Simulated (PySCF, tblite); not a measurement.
# ClH9SeSi4: geometry, infrared bands and NMR shifts

What infrared bands and NMR shifts should ClH9SeSi4 (`[SiH3][Se][Si]([SiH3])([SiH3])Cl`) show?

The runs use tblite 0.8.0 and PySCF 2.14.0, with density-fitted response routines of our own; the level of theory stands in each step. All values are computed, except where a source is named. Atoms count from 0, in the outputs and in this text.

## 1. The starting structure

15 atoms, charge 0, multiplicity 1; geometry from: force field or distance geometry start.

Bonds of the start (Å): Si0–Se1 2.29, Se1–Si2 2.27, Si2–Si3 2.23, Si2–Si4 2.24, Si2–Cl5 2.09, Si0–H6 1.47, Si0–H7 1.48, Si0–H8 1.47, Si3–H9 1.48, Si3–H10 1.46, Si3–H11 1.48, Si4–H12 1.47, Si4–H13 1.46, Si4–H14 1.48.

## 2. Relaxing the molecule with GFN2-xTB

What the job is given:

```
{"job": {"kind": "relax", "xc": "GFN2-xTB", "basis": "xTB"}, "charge": 0, "multiplicity": 1}
Si     2.746300     0.428100     0.738500
Se     1.156900    -1.107500     1.323100
Si    -0.245200    -0.508400    -0.354600
Si    -2.048500    -1.822300    -0.295500
Si    -0.941400     1.605500    -0.101400
Cl     0.671700    -0.736300    -2.222600
H      3.095100     0.277900    -0.681700
H      2.230200     1.791200     0.984500
H      3.945800     0.225800     1.561100
H     -2.720800    -1.671500     1.017000
H     -2.974700    -1.455200    -1.368500
H     -1.630900    -3.231200    -0.457400
H      0.180700     2.528400    -0.312700
H     -1.476200     1.784000     1.244200
H     -1.993500     1.899600    -1.096000
```

Command:

```bash
OMP_NUM_THREADS=1 python probes_run.py task.json out
```

This one command runs all jobs of the session in turn.

Output:

```text
step      E/eV     max force
  0    -525.16932    1.753
  1    -525.26607    0.915
  2    -525.33304    0.525
  3    -525.35619    0.541
  4    -525.40089    0.475
  5    -525.42752    0.404
  6    -525.44706    0.503
  7    -525.46639    0.480
  8    -525.48812    0.371
  9    -525.50640    0.316
 10    -525.51848    0.211
 11    -525.52564    0.182
 12    -525.53091    0.213
 13    -525.53667    0.252
 14    -525.54238    0.223
 15    -525.54628    0.136
 16    -525.54907    0.171
 17    -525.55174    0.163
 18    -525.55388    0.113
 19    -525.55535    0.119
 20    -525.55662    0.129
 21    -525.55818    0.117
 22    -525.56041    0.179
 23    -525.56337    0.213
 24    -525.56659    0.181
 25    -525.56941    0.122
 26    -525.57172    0.122
 27    -525.57375    0.154
 28    -525.57559    0.169
 29    -525.57764    0.152
 30    -525.58026    0.130
 31    -525.58301    0.126
 32    -525.58493    0.113
 33    -525.58590    0.071
 34    -525.58640    0.062
 35    -525.58684    0.056
 36    -525.58733    0.079
 37    -525.58790    0.094
 38    -525.58866    0.085
 39    -525.58959    0.096
 40    -525.59040    0.083
 41    -525.59089    0.044
 42    -525.59116    0.040
 43    -525.59142    0.053
 44    -525.59190    0.064
 45    -525.59273    0.065
 46    -525.59380    0.068
 47    -525.59467    0.053
 48    -525.59518    0.040
 49    -525.59552    0.050
 50    -525.59593    0.050
 51    -525.59646    0.059
 52    -525.59701    0.072
 53    -525.59745    0.066
 54    -525.59776    0.043
 55    -525.59800    0.037
 56    -525.59815    0.035
 57    -525.59826    0.033
 58    -525.59838    0.038
 59    -525.59857    0.039
 60    -525.59886    0.034
 61    -525.59915    0.035
 62    -525.59931    0.021
 63    -525.59936    0.013
 64    -525.59938    0.013
 65    -525.59941    0.017
 66    -525.59947    0.027
 67    -525.59954    0.029
 68    -525.59959    0.017
 69    -525.59962    0.011
 70    -525.59964    0.012
 71    -525.59967    0.021
 72    -525.59974    0.038
 73    -525.59989    0.056
 74    -525.60012    0.061
 75    -525.60033    0.041
 76    -525.60044    0.016
 77    -525.60047    0.015
 78    -525.60049    0.016
 79    -525.60054    0.023
 80    -525.60061    0.026
 81    -525.60069    0.021
 82    -525.60075    0.014
 83    -525.60078    0.011
 84    -525.60080    0.013
 85    -525.60083    0.017
 86    -525.60087    0.023
 87    -525.60093    0.022
 88    -525.60096    0.012
 89    -525.60097    0.005
```

Along the way: (not every step is listed)

| step | energy from step 0 (eV) | largest force (eV/Å) |
| --- | --- | --- |
| 0 | 0.0000 | 1.7530 |
| 1 | -0.0968 | 0.9149 |
| 2 | -0.1637 | 0.5247 |
| 3 | -0.1869 | 0.5409 |
| 4 | -0.2316 | 0.4745 |
| 5 | -0.2582 | 0.4045 |
| 6 | -0.2777 | 0.5029 |
| 7 | -0.2971 | 0.4796 |
| 8 | -0.3188 | 0.3708 |
| 15 | -0.3770 | 0.1360 |
| 22 | -0.3911 | 0.1794 |
| 29 | -0.4083 | 0.1523 |
| 36 | -0.4180 | 0.0788 |
| 43 | -0.4221 | 0.0526 |
| 50 | -0.4266 | 0.0501 |
| 57 | -0.4289 | 0.0326 |
| 64 | -0.4301 | 0.0131 |
| 71 | -0.4303 | 0.0211 |
| 78 | -0.4312 | 0.0160 |
| 84 | -0.4315 | 0.0127 |
| 85 | -0.4315 | 0.0173 |
| 86 | -0.4316 | 0.0227 |
| 87 | -0.4316 | 0.0220 |
| 88 | -0.4316 | 0.0117 |
| 89 | -0.4316 | 0.0055 |

Distances of close pairs at the start and the end, largest changes first:

| bond | before (Å) | after (Å) | change (Å) |
| --- | --- | --- | --- |
| Si2–Si3 | 2.232 | 2.354 | +0.122 |
| Si2–Si4 | 2.240 | 2.355 | +0.115 |
| Se1–Si2 | 2.267 | 2.381 | +0.113 |
| Si2–Cl5 | 2.093 | 2.066 | -0.028 |
| Si0–Se1 | 2.286 | 2.266 | -0.020 |
| Si3–H9 | 1.482 | 1.462 | -0.020 |
| Si0–H7 | 1.478 | 1.460 | -0.018 |
| Si0–H8 | 1.468 | 1.453 | -0.016 |

The end geometry stands in the next job.

## 3. Harmonic vibrations with GFN2-xTB

What the job is given:

```
{"job": {"kind": "ir", "xc": "GFN2-xTB", "basis": "xTB"}, "charge": 0, "multiplicity": 1}
Si     2.884026     0.381274     0.799396
Se     1.098508    -0.932551     1.267040
Si    -0.490572    -0.371811    -0.414427
Si    -2.060529    -2.120102    -0.277580
Si    -0.980335     1.919399    -0.181487
Cl     0.523352    -0.568680    -2.203525
H      3.203299     0.233816    -0.614544
H      2.514505     1.759829     1.109026
H      3.931999    -0.129258     1.666616
H     -2.735270    -2.073559     1.018715
H     -3.064406    -1.905457    -1.323961
H     -1.496424    -3.457914    -0.464117
H      0.145678     2.798753    -0.513806
H     -1.391506     2.218938     1.189879
H     -2.086740     2.255311    -1.079138
```

Output:

```text
mode    cm-1     km/mol
  1      17.2      2.33
  2      29.1      0.13
  3      31.3      0.08
  4      61.0      0.39
  5      68.0      0.65
  6      81.7      1.54
  7      86.1      0.34
  8      93.4      2.32
  9     119.1      6.27
 10     129.5     11.04
 11     239.2     44.64
 12     339.7     55.60
 13     370.3     19.15
 14     393.7      0.07
 15     421.7     52.04
 16     431.0      0.97
 17     460.5      1.91
 18     465.2     10.66
 19     485.1      1.91
 20     523.9     34.78
 21     537.7     29.73
 22     727.3    728.20
 23     747.9   1051.44
 24     754.9     45.81
 25     767.3    167.14
 26     776.3     76.63
 27     779.5    285.59
 28     784.0    270.26
 29     792.2     73.86
 30     803.0    194.05
 31    2226.4    135.20
 32    2236.7    154.81
 33    2252.1     92.33
 34    2257.0    365.66
 35    2264.4     34.59
 36    2272.2    394.01
 37    2279.0    232.04
 38    2311.0    212.40
 39    2349.5    261.63
```

The strongest bands and the atoms that carry them (share of the mass-weighted mode):

| cm⁻¹ | km/mol | atoms |
| --- | --- | --- |
| 727 | 728.2 | H13 17 %, H12 16 %, H14 15 %, H9 13 % |
| 748 | 1051.4 | H8 24 %, H7 21 %, H6 16 % |
| 780 | 285.6 | H6 36 %, H7 28 %, H10 16 %, H9 11 % |
| 784 | 270.3 | H14 34 %, H13 25 %, H9 15 % |
| 2257 | 365.7 | H11 48 %, H14 47 % |
| 2272 | 394.0 | H9 71 %, H13 23 % |
| 2279 | 232.0 | H7 94 % |
| 2350 | 261.6 | H8 96 % |

## 4. Shielding tensors: PBE0/pcSseg-1

The job, as its differences from that of step 3:

```diff
@@ -1,2 +1,2 @@
-{"job": {"kind": "ir", "xc": "GFN2-xTB", "basis": "xTB"}, "charge": 0, "multiplicity": 1}
+{"job": {"kind": "nmr", "xc": "PBE0", "basis": "pcSseg-1"}, "charge": 0, "multiplicity": 1}
 Si     2.884026     0.381274     0.799396
```

Level: GIAO PBE0/pcSseg-1 NMR shielding, non-relativistic, gas phase.

Output:

```text
coarse grid: 61544 points
cycle   1  E = -4023.9343234727  dE = -9.455e-01  |g| = 7.044e-01  |ddm| = 3.686e+00
cycle   2  E = -4023.9256903211  dE =  8.633e-03  |g| = 4.764e-01  |ddm| = 9.709e-01
cycle   3  E = -4023.9654764617  dE = -3.979e-02  |g| = 1.769e-01  |ddm| = 7.893e-01
cycle   4  E = -4023.9749359211  dE = -9.459e-03  |g| = 3.729e-02  |ddm| = 2.652e-01
cycle   5  E = -4023.9751811980  dE = -2.453e-04  |g| = 6.206e-03  |ddm| = 4.576e-02
cycle   6  E = -4023.9751921797  dE = -1.098e-05  |g| = 1.535e-03  |ddm| = 1.210e-02
cycle   7  E = -4023.9751929650  dE = -7.852e-07  |g| = 3.945e-04  |ddm| = 3.519e-03
final grid: 120872 points
cycle   8  E = -4023.9751584936  dE = -1.884e-08  |g| = 5.112e-04  |ddm| = 2.050e-03
cycle   9  E = -4023.9751584533  dE =  4.023e-08  |g| = 6.820e-04  |ddm| = 1.861e-03
cycle  10  E = -4023.9751585693  dE = -1.160e-07  |g| = 4.557e-05  |ddm| = 1.008e-03
cycle  11  E = -4023.9751585698  dE = -4.911e-10  |g| = 4.246e-06  |ddm| = 6.571e-05
converged SCF energy = -4023.9751585698

GIAO shielding tensors (ppm)
atom      isotropic    diamagn.    paramagn.     s11        s22        s33       span
  0 Si     418.499     880.170    -461.671    389.267    411.565    454.664     65.397
  1 Se    2138.903    3005.172    -866.269   1724.676   2186.219   2505.814    781.138
  2 Si     315.326     878.880    -563.554    264.092    313.954    367.931    103.838
  3 Si     445.948     879.295    -433.346    419.051    441.734    477.060     58.010
  4 Si     449.753     880.186    -430.433    418.590    450.705    479.964     61.373
  5 Cl     929.405    1150.218    -220.812    838.312    935.407   1014.496    176.184
  6 H       26.744      29.526      -2.782     21.746     26.456     32.029     10.282
  7 H       26.849      29.497      -2.648     22.081     25.211     33.254     11.173
  8 H       27.136      28.763      -1.626     22.595     24.552     34.262     11.667
  9 H       28.036      28.653      -0.617     24.302     26.117     33.690      9.388
 10 H       27.853      28.272      -0.420     24.056     25.735     33.767      9.710
 11 H       27.744      28.433      -0.688     24.136     26.172     32.925      8.789
 12 H       27.579      29.469      -1.890     23.899     26.772     32.066      8.167
 13 H       28.019      29.276      -1.257     24.356     26.211     33.491      9.135
 14 H       27.951      28.940      -0.989     24.132     25.756     33.966      9.834
```

Wall time 71 s (1 thread of Arm Neoverse N1, shared host); peak memory 0.97 GiB.

The references, computed at this level on geometries of the same kind, shield at (ppm): 1H TMS 31.72, 29Si TMS 349.2, 77Se Me2Se 1758, 35Cl HCl 950. Their shielding less the atom's gives the shift. The references are single molecules in the gas phase. Atoms listed in one row are averaged.

| atoms | environment | σ (ppm) | δ (ppm) |
| --- | --- | --- | --- |
| H6, H7, H8 | hydrogen on a silicon bonded to Se | 26.91 | 4.81 |
| H9, H10, H11, H12, H13, H14 | hydrogen on a silicon bonded to Si | 27.86 | 3.85 |
| Si2 | silicon bonded to Cl, Se, 2 Si | 315.3 | 33.8 |
| Si0 | silicon bonded to Se, 3 H | 418.5 | -69.3 |
| Si3, Si4 | silicon bonded to Si, 3 H | 447.9 | -98.7 |
| Se1 | selenium bonded to 2 Si | 2139 | -381 |
| Cl5 | chlorine bonded to Si | 929 | 20 |

The run also stored atomic charges by several schemes (e):

| atoms | Mulliken | IAO | Hirshfeld | ESP fit |
| --- | --- | --- | --- | --- |
| Si0 | 0.51 | 0.49 | 0.27 | 0.25 |
| Se1 | -0.58 | -0.35 | -0.16 | -0.28 |
| Si2 | 0.22 | 0.37 | 0.18 | 0.06 |
| Si3, Si4 | 0.30 | 0.32 | 0.22 | 0.30 |
| Cl5 | -0.29 | -0.31 | -0.13 | -0.15 |

Mayer bond orders: Si0–Se1 0.92, Se1–Si2 0.93, Si2–Si3 0.86, Si2–Si4 0.84, Si2–Cl5 0.91.

## 5. What came out

| quantity | value |
| --- | --- |
| strongest single infrared mode (GFN2-xTB) | 748 cm⁻¹, 1051 km/mol |
| zero-point energy (GFN2-xTB) | 46.8 kcal/mol |
| 1H shifts against TMS (PBE0/pcSseg-1, means over atoms taken as alike) | 4.81, 3.85 ppm |
| 29Si shifts against TMS (PBE0/pcSseg-1, means over atoms taken as alike) | 33.8, -69.3, -98.7 ppm |
| 77Se shifts against Me2Se (PBE0/pcSseg-1) | -381 ppm |
| 35Cl shifts against HCl (PBE0/pcSseg-1) | 20 ppm |

What this shows: Over 89 steps the energy fell by 0.432 eV; of the close pairs, Si2–Si3 changed most, 2.232 to 2.354 Å. No mode is imaginary among the 39: a minimum at this level. The strongest single mode, at 748 cm⁻¹, is spread over several atoms, H8, H7, H6 among them. Unscaled tight-binding wavenumbers are off by several per cent, some by more. Its intensities can rank the bands wrongly. At PBE0/pcSseg-1: The widest tensor belongs to Se1: span 781 ppm, with a paramagnetic part of -866 ppm. Spin-orbit coupling is left out, which matters for shieldings and couplings at and beside the heavy atoms.
